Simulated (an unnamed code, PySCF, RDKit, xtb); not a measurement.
# Isomers of C4H10N2O, a sample narrowed down, part 3 of 3

Which of a sample of isomers of C4H10N2O is the most stable in the gas at 298.15 K, and what are its properties? The sample is small against all isomers, and the most stable one of this formula need not be in it.

xtb, the unnamed code and PySCF; isolated molecules.

## (14) Electronic excitations (TD-PBE0/def2-SVPD)

An in-house driver calls PySCF's response routines at TD-PBE0/def2-SVPD; it has no typed input.

Output:

```text
coarse grid: 13760 points
cycle   1  E = -342.4166305480  dE =  8.351e-01  |g| = 6.763e-01  |ddm| = 7.116e+00
cycle   2  E = -342.3397736576  dE =  7.686e-02  |g| = 9.393e-01  |ddm| = 5.999e+00
cycle   3  E = -342.5119960821  dE = -1.722e-01  |g| = 1.043e-01  |ddm| = 3.221e+00
cycle   4  E = -342.5137524668  dE = -1.756e-03  |g| = 4.383e-02  |ddm| = 3.413e-01
cycle   5  E = -342.5141414728  dE = -3.890e-04  |g| = 6.583e-03  |ddm| = 1.475e-01
cycle   6  E = -342.5141489662  dE = -7.493e-06  |g| = 2.573e-03  |ddm| = 2.288e-02
final grid: 131744 points
cycle   7  E = -342.5608429374  dE = -3.699e-05  |g| = 1.334e-02  |ddm| = 2.073e-01
cycle   8  E = -342.5607995374  dE =  4.340e-05  |g| = 2.008e-02  |ddm| = 9.001e-02
cycle   9  E = -342.5608793455  dE = -7.981e-05  |g| = 1.420e-03  |ddm| = 4.928e-02
cycle  10  E = -342.5608797829  dE = -4.374e-07  |g| = 2.877e-04  |ddm| = 3.535e-03
cycle  11  E = -342.5608797995  dE = -1.666e-08  |g| = 6.863e-05  |ddm| = 1.025e-03
cycle  12  E = -342.5608798004  dE = -9.047e-10  |g| = 3.055e-05  |ddm| = 3.035e-04
converged SCF energy = -342.5608798004

Static polarisability (au): isotropic 68.562, principal 64.730 65.107 75.850

Singlet excitations
state   eV       nm        f      main configurations
  1   6.4907    191.0   0.02553   H->L 0.95
  2   6.8618    180.7   0.02850   H-1->L 0.88
  3   7.2377    171.3   0.01037   H->L+1 0.73, H-2->L 0.16
  4   7.4228    167.0   0.02091   H->L+2 0.51, H-2->L 0.28, H->L+1 0.12
  5   7.6072    163.0   0.00099   H-2->L 0.43, H->L+2 0.41
  6   7.7083    160.8   0.01782   H-1->L+1 0.56, H->L+3 0.24
  7   7.7543    159.9   0.00195   H->L+3 0.61, H-1->L+1 0.17
  8   7.9198    156.5   0.00448   H-1->L+2 0.79, H-1->L+1 0.12

Triplet excitations (Tamm-Dancoff, eV): 6.2884 6.6226 7.0436
```

The roots found:

```tsv
excited state	energy (eV)	strength
1	6.491	0.0255
2	6.862	0.0285
3	7.238	0.0104
4	7.423	0.0209
5	7.607	0.0010
6	7.708	0.0178
7	7.754	0.0019
8	7.920	0.0045
```

## (15) NMR shieldings (GIAO PBE0/pcSseg-1)

An in-house driver calls PySCF's response routines at GIAO PBE0/pcSseg-1; it has no typed input.

Output:

```text
coarse grid: 13760 points
cycle   1  E = -342.5914692758  dE =  9.063e-01  |g| = 7.101e-01  |ddm| = 3.553e+00
cycle   2  E = -342.5248226998  dE =  6.665e-02  |g| = 9.506e-01  |ddm| = 1.290e+00
cycle   3  E = -342.6908862863  dE = -1.661e-01  |g| = 1.021e-01  |ddm| = 7.831e-01
cycle   4  E = -342.6924428732  dE = -1.557e-03  |g| = 4.560e-02  |ddm| = 1.051e-01
cycle   5  E = -342.6928414829  dE = -3.986e-04  |g| = 5.845e-03  |ddm| = 3.848e-02
cycle   6  E = -342.6928471837  dE = -5.701e-06  |g| = 2.064e-03  |ddm| = 5.529e-03
final grid: 131744 points
cycle   7  E = -342.7410591663  dE = -3.221e-05  |g| = 1.318e-02  |ddm| = 3.380e-02
cycle   8  E = -342.7410200444  dE =  3.912e-05  |g| = 1.982e-02  |ddm| = 2.327e-02
cycle   9  E = -342.7410919204  dE = -7.188e-05  |g| = 1.330e-03  |ddm| = 1.438e-02
cycle  10  E = -342.7410922769  dE = -3.565e-07  |g| = 2.609e-04  |ddm| = 1.413e-03
cycle  11  E = -342.7410922899  dE = -1.302e-08  |g| = 5.275e-05  |ddm| = 2.826e-04
cycle  12  E = -342.7410922904  dE = -4.520e-10  |g| = 2.653e-05  |ddm| = 7.379e-05
converged SCF energy = -342.7410922904

GIAO shielding tensors (ppm)
atom      isotropic    diamagn.    paramagn.     s11        s22        s33       span
  0 C       80.169     236.703    -156.534     50.243     82.233    108.032     57.789
  1 C      144.242     248.647    -104.405    126.017    139.706    167.003     40.986
  2 C      156.411     250.274     -93.863    128.980    167.389    172.864     43.884
  3 C      114.555     241.334    -126.779     74.059    103.108    166.498     92.439
  4 N      186.304     317.211    -130.907    138.627    179.902    240.382    101.754
  5 N      194.595     315.214    -120.619    141.380    191.119    251.286    109.906
  6 O      218.175     400.223    -182.049    143.441    191.707    319.375    175.933
  7 H       30.076      32.577      -2.502     23.667     27.837     38.723     15.056
  8 H       30.145      32.504      -2.360     25.100     27.435     37.899     12.799
  9 H       30.407      30.695      -0.289     24.296     26.896     40.028     15.732
 10 H       30.461      32.128      -1.667     25.114     28.012     38.257     13.144
 11 H       29.636      29.709      -0.073     26.350     27.477     35.082      8.732
 12 H       29.944      30.950      -1.006     25.416     29.106     35.311      9.896
 13 H       29.752      28.758       0.994     25.946     26.450     36.860     10.914
 14 H       28.634      29.442      -0.808     25.173     26.172     34.556      9.383
 15 H       27.298      29.015      -1.717     23.139     25.498     33.256     10.117
 16 H       27.407      29.674      -2.267     22.541     25.795     33.885     11.344
```

Isotropic shieldings, averaged over atoms that the bond graph makes equivalent (absolute, not shifts):

```tsv
atoms	shielding (ppm)
C1	80.2
C2	144.2
C3	156.4
C4	114.6
N5, N6	190.4
O7	218.2
H8, H9, H10, H11	30.27
H12, H13	29.79
H14, H15	29.19
H16, H17	27.35
```

## (16) The cation at the same geometry (PBE0/def2-SVPD)

The input, input.yaml:

```yaml
crystal:
  periodic: [false, false, false]
  atoms:
    - {symbol: C, position_ang: [-0.426656, -0.015903, 1.115323]}
    - {symbol: C, position_ang: [0.431041, -1.208441, 1.564299]}
    - {symbol: C, position_ang: [0.452342, -2.069973, 0.303084]}
    - {symbol: C, position_ang: [0.493521, -1.009151, -0.809955]}
    - {symbol: N, position_ang: [-0.186850, 1.162249, 1.906006]}
    - {symbol: N, position_ang: [-1.835082, -0.382831, 1.111804]}
    - {symbol: O, position_ang: [-0.043237, 0.187582, -0.250561]}
    - {symbol: H, position_ang: [0.797729, 1.426204, 1.851073]}
    - {symbol: H, position_ang: [-0.719109, 1.941990, 1.516401]}
    - {symbol: H, position_ang: [-2.219970, -0.269661, 2.049918]}
    - {symbol: H, position_ang: [-2.335973, 0.252089, 0.489441]}
    - {symbol: H, position_ang: [0.003500, -1.711045, 2.442572]}
    - {symbol: H, position_ang: [1.441573, -0.852832, 1.825805]}
    - {symbol: H, position_ang: [1.300141, -2.768945, 0.256377]}
    - {symbol: H, position_ang: [-0.482485, -2.644628, 0.242347]}
    - {symbol: H, position_ang: [-0.092292, -1.308193, -1.695904]}
    - {symbol: H, position_ang: [1.528303, -0.808296, -1.144216]}
basis:
  gaussian:
    orbitals: def2-SVPD
total_charge: 1
magnetization:
  spin_polarized: true
  initial_magnetization: 1
hamiltonian:
  xc: {name: PBE0}
```

Started as:

```bash
$ dft run input.yaml --threads 2 --pin off --max-ram 5220MiB --events-out events.jsonl --progress --plain --runs-dir runs
```

Output, shortened:

```text
Warning: RAYON_NUM_THREADS=2 ignored (pool sized by the plan → 2); use --threads N
Functional definition: PBE0
  name "PBE0"
[...]
1851 factors; their error is unknown
[...]
mean field -9312.52511105 eV, -342.2289855748 hartree, gradient 3.4e-5 eV, S^2 0.756666; 2 other end points of the search recorded, 0 dependent functions left out
reference -9312.52514699 eV, -342.2289868955 hartree; 28, 27 occupied and 195, 196 virtual orbitals, 1851 factors
Total energy: -9312.52514699 eV, -342.2289868955 hartree
```

Run time: 22 s. Hardware: 2 threads of Arm Neoverse V2, shared host; peak memory 0.9 GiB.

Difference from the parent: 9.03 eV.

## (17) The anion at the same geometry (PBE0/def2-SVPD)

input.yaml, as its differences from that of step 16:

```diff
@@ -8,3 +8,3 @@
     - {symbol: N, position_ang: [-0.186850, 1.162249, 1.906006]}
-    - {symbol: N, position_ang: [-1.835082, -0.382831, 1.111804]}
+    - {symbol: "N", position_ang: [-1.835082, -0.382831, 1.111804]}
     - {symbol: O, position_ang: [-0.043237, 0.187582, -0.250561]}
@@ -23,3 +23,3 @@
     orbitals: def2-SVPD
-total_charge: 1
+total_charge: -1
 magnetization:
@@ -28,2 +28,4 @@
 hamiltonian:
-  xc: {name: PBE0}
+  xc: pbe0
+scf:
+  lower_state_search: "off"
```

Started as:

```bash
$ dft run input.yaml --threads 2 --pin off --max-ram 5220MiB --events-out events.jsonl --progress --plain --runs-dir runs
```

Output, shortened:

```text
Warning: RAYON_NUM_THREADS=2 ignored (pool sized by the plan → 2); use --threads N
Functional definition: PBE0
  name "PBE0"
[...]
1851 factors; their error is unknown
[...]
mean field -9319.76447827 eV, -342.4950274131 hartree, gradient 5.2e-6 eV, S^2 0.750484; 0 other end points of the search recorded, 0 dependent functions left out
reference -9319.76451898 eV, -342.4950289092 hartree; 29, 28 occupied and 194, 195 virtual orbitals, 1851 factors
Total energy: -9319.76451898 eV, -342.4950289092 hartree
Checks for a lower state left out: stability, starts, cluster_reference, orbital_swaps, neighbouring_geometries, increment
```

Run time: 15 s. Hardware: 2 threads of Arm Neoverse V2, shared host; peak memory 0.82 GiB.

Parent less the species with the added electron: -1.79 eV. In this basis the extra electron isn't bound at this geometry, so the number hangs on the basis; a diffuse state bound by the dipole can't be described by it.

## (18) The triplet at the same geometry (PBE0/def2-SVPD)

The input, input.yaml:

```yaml
crystal:
  periodic: [false, false, false]
  atoms:
    - symbol: C
      position_ang: [-0.426656, -0.015903, 1.115323]
    - symbol: C
      position_ang: [0.431041, -1.208441, 1.564299]
    - symbol: C
      position_ang: [0.452342, -2.069973, 0.303084]
    - symbol: C
      position_ang: [0.493521, -1.009151, -0.809955]
    - symbol: N
      position_ang: [-0.186850, 1.162249, 1.906006]
    - symbol: "N"
      position_ang: [-1.835082, -0.382831, 1.111804]
    - symbol: O
      position_ang: [-0.043237, 0.187582, -0.250561]
    - symbol: H
      position_ang: [0.797729, 1.426204, 1.851073]
    - symbol: H
      position_ang: [-0.719109, 1.941990, 1.516401]
    - symbol: H
      position_ang: [-2.219970, -0.269661, 2.049918]
    - symbol: H
      position_ang: [-2.335973, 0.252089, 0.489441]
    - symbol: H
      position_ang: [0.003500, -1.711045, 2.442572]
    - symbol: H
      position_ang: [1.441573, -0.852832, 1.825805]
    - symbol: H
      position_ang: [1.300141, -2.768945, 0.256377]
    - symbol: H
      position_ang: [-0.482485, -2.644628, 0.242347]
    - symbol: H
      position_ang: [-0.092292, -1.308193, -1.695904]
    - symbol: H
      position_ang: [1.528303, -0.808296, -1.144216]
basis:
  gaussian: {orbitals: def2-SVPD}
hamiltonian: {xc: {name: PBE0}}
magnetization: {spin_polarized: true, initial_magnetization: 2}
```

Started as:

```bash
$ dft run input.yaml --threads 2 --pin off --max-ram 5220MiB --events-out events.jsonl --progress --plain --runs-dir runs
```

Output, shortened:

```text
Warning: RAYON_NUM_THREADS=2 ignored (pool sized by the plan → 2); use --threads N
Functional definition: PBE0
  name "PBE0"
[...]
1851 factors; their error is unknown
[...]
mean field -9315.14635421 eV, -342.3253144843 hartree, gradient 8.8e-6 eV, S^2 2.007281; 6 other end points of the search recorded, 0 dependent functions left out
reference -9315.14639776 eV, -342.3253160846 hartree; 29, 27 occupied and 194, 196 virtual orbitals, 1851 factors
Total energy: -9315.14639776 eV, -342.3253160846 hartree
```

Run time: 53 s. Hardware: 2 threads of Arm Neoverse V2, shared host; peak memory 1.3 GiB.

It lies 6.41 eV above the singlet.

## (19) What came out

This closing draws on all 3 parts.

| quantity | value |
| --- | --- |
| lowest structure found | NC1(N)CCCO1, singlet |
| next finalist | N[C@@H]1CC[C@H](N)O1, singlet, 1.3 kcal/mol higher in G |
| share at equilibrium, among the finalists | 88.2 % |
| funnel | 37 starts, 37 minima at GFN2-xTB from these starts (39 with those found later), 18 screening runs, 6 relaxed, 6 ranked |
| dipole moment (PBE0/def2-SVPD) | 0.52 D |
| HOMO energy (PBE0/def2-SVPD) | -7.07 eV |
| LUMO energy (PBE0/def2-SVPD) | 0.65 eV |
| HOMO–LUMO gap (PBE0/def2-SVPD) | 7.71 eV |
| lowest excitation (TD-PBE0/def2-SVPD) | 6.49 eV (f = 0.026) |
| strongest of the states computed, same level | 6.86 eV (f = 0.029) |
| lowest triplet excitation, same level, Tamm-Dancoff | 6.29 eV |
| vertical ionisation energy | 9.03 eV |
| vertical electron affinity | -1.79 eV (unbound: the value depends on the basis) |
| vertical triplet less singlet | +6.41 eV |

In words: `NC1(N)CCCO1` comes out lowest. Its margin of 1.3 kcal/mol is inside the likely error of CCSD(T)/def2-SVP + MP2/def2-TZVPP - MP2/def2-SVP with harmonic terms (about 1.5 kcal/mol), so the order of the first two is not settled. With 21 minima in the window unscreened, the next finalist need not be the second lowest, and margin and share hold for the finalists alone. GFN2-xTB, HF/STO-3G, r2SCAN-D4/def2-SVP, B3LYP-D3(BJ)/def2-SVP, HF/def2-SVP and MP2/def2-SVP already put its bonding pattern lowest among the structures in one piece. 21 minima inside the window were never screened. Lowest found is not proven lowest: the search is finite, and each finalist counts with one conformer. Only 10 drawn patterns were tried, so whole families of isomers are missing, and the result ranks only the part of this sample that was screened. The lowest isomer need not be the one that is made and kept in a bottle, which depends on barriers.
